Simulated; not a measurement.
# Be3Cr: one candidate structure, part 3 of 3

Aim: relax Be3Cr from this start, Cu3Pd type (P4/mmm, No. 123), and see where it ends.

DFT PBE, scalar-relativistic, plane waves, PAW. The steps go on from the part before.

## (4) Full relaxation

input.yaml

```yaml
crystal:
  lattice:
    - [3.2732740483, 0.0, 0.0]
    - [0.0, 3.2732740483, 0.0]
    - [0.0, 0.0, 3.2732740483]
  atoms:
    - { symbol: Be, position: [0.0, 0.5, 0.5] }
    - { symbol: Be, position: [0.5, 0.0, 0.5] }
    - { symbol: Be, position: [0.5, 0.5, 0.0] }
    - { symbol: Cr, position: [0.0, 0.0, 0.0] }
basis:
  ecutwfc: 420
kpoints:
  mp_grid: { grid: [14, 14, 14] }
hamiltonian:
  xc: pbe
scf:
  occupations: { method: gaussian, width: 0.1 }
output:
  forces: true
  stress: true
  eigenvalues: true
relax:
  adjacent_minimum: "off"
  f_tol: 0.01
  max_steps: 80
  cell: { stress_tol: 0.05 }
```

On the command line:

```sh
> dft run input.yaml --threads 1 --pin off --max-ram 2560MiB --backend cpu --events-out ev --progress --plain --runs-dir out
```

The log of the run, shortened:

```text
Warning: RAYON_NUM_THREADS=1 ignored (pool sized by the plan → 1); use --threads N
[...]
Pseudopotentials: kind: paw
Pseudopotential: Be, paw, valence charge 2, recommended cutoff 420 eV (normal), Be.paw
Pseudopotential: Cr, paw, valence charge 14, recommended cutoff 420 eV (normal), Cr.paw
Functional definition: PBE
[...]
Crystal: 4 atoms, lattice volume = 35.071 Å³
[...]
--- Relaxed structure (1 steps of the walk, 1 accepted, 1 SCFs on fresh bases) ---
  F+E_penalty+E_count = -3656.53631665 eV   max|allowed force component| = 1.516e-30 eV/Å   (the final SCF, on the basis selected at the relaxed cell)
  cell:  # Å, volume = 35.0709 Å³
    - [3.2732740483, 0.0, 0.0]
    - [0.0, 3.2732740483, 0.0]
    - [0.0, 0.0, 3.2732740483]
  atoms:
    - { symbol: Be, position: [0.0, 0.5, 0.5] }
    - { symbol: Be, position: [0.5, 0.0, 0.5] }
    - { symbol: Be, position: [0.5, 0.5, 0.0] }
    - { symbol: Cr, position: [0.0, 0.0, 0.0] }
```

Run time: 4.1 s. Hardware: 1 thread of Intel Xeon 6975P-C (Granite Rapids), shared host; peak memory 0.41 GiB.

Relaxation path:

```
step  energy from step 1 (eV/cell)  largest force component (eV/Å)  pressure (GPa)  volume (Å³)
   1                        0.0000                          0.0000            0.00        35.07
   2                        0.0000                          0.0000            0.00        35.07
```

Step 1 is the start. Step 2 repeats the geometry before it on a plane-wave basis chosen anew for that cell, so its energy need not be comparable with the rows above.

|  | before | after | change |
| --- | --- | --- | --- |
| a (Å) | 3.273 | 3.273 | 0.0 % |
| b (Å) | 3.273 | 3.273 | 0.0 % |
| c (Å) | 3.273 | 3.273 | 0.0 % |
| volume (Å³/atom) | 8.77 | 8.77 | 0.0 % |
| shortest distance (Å) | 2.315 | 2.315 | 0.0 % |
| space group (0.01 Å) | Pm-3m | Pm-3m | same |

Forces and stress were held to the start's 48 operations: a distortion of lower symmetry was not tested.

## (5) Results

What follows sums up all 3 parts. Changes of volume or cell count from the first structure of part 1.

Formation energies count from the elements, computed with the same settings in runs not shown here.

| quantity | value |
| --- | --- |
| cell | a = 3.273 Å, b = 3.273 Å, c = 3.273 Å, α = 90.00°, β = 90.00°, γ = 90.00° |
| space group | Pm-3m (No. 221) |
| volume | 8.77 Å³/atom |
| gap on the mesh | none (metal) |
| formation energy from the elements | -0.122 eV/atom |

**Reading.** The structure ended in another space group than at the start: P4/mmm to Pm-3m. With -0.12 eV/atom it lies under the elements, which doesn't yet make it stable against other compounds of them. A spin-polarised run here lost its starting moments, which speaks against magnetism, though one start doesn't rule it out.
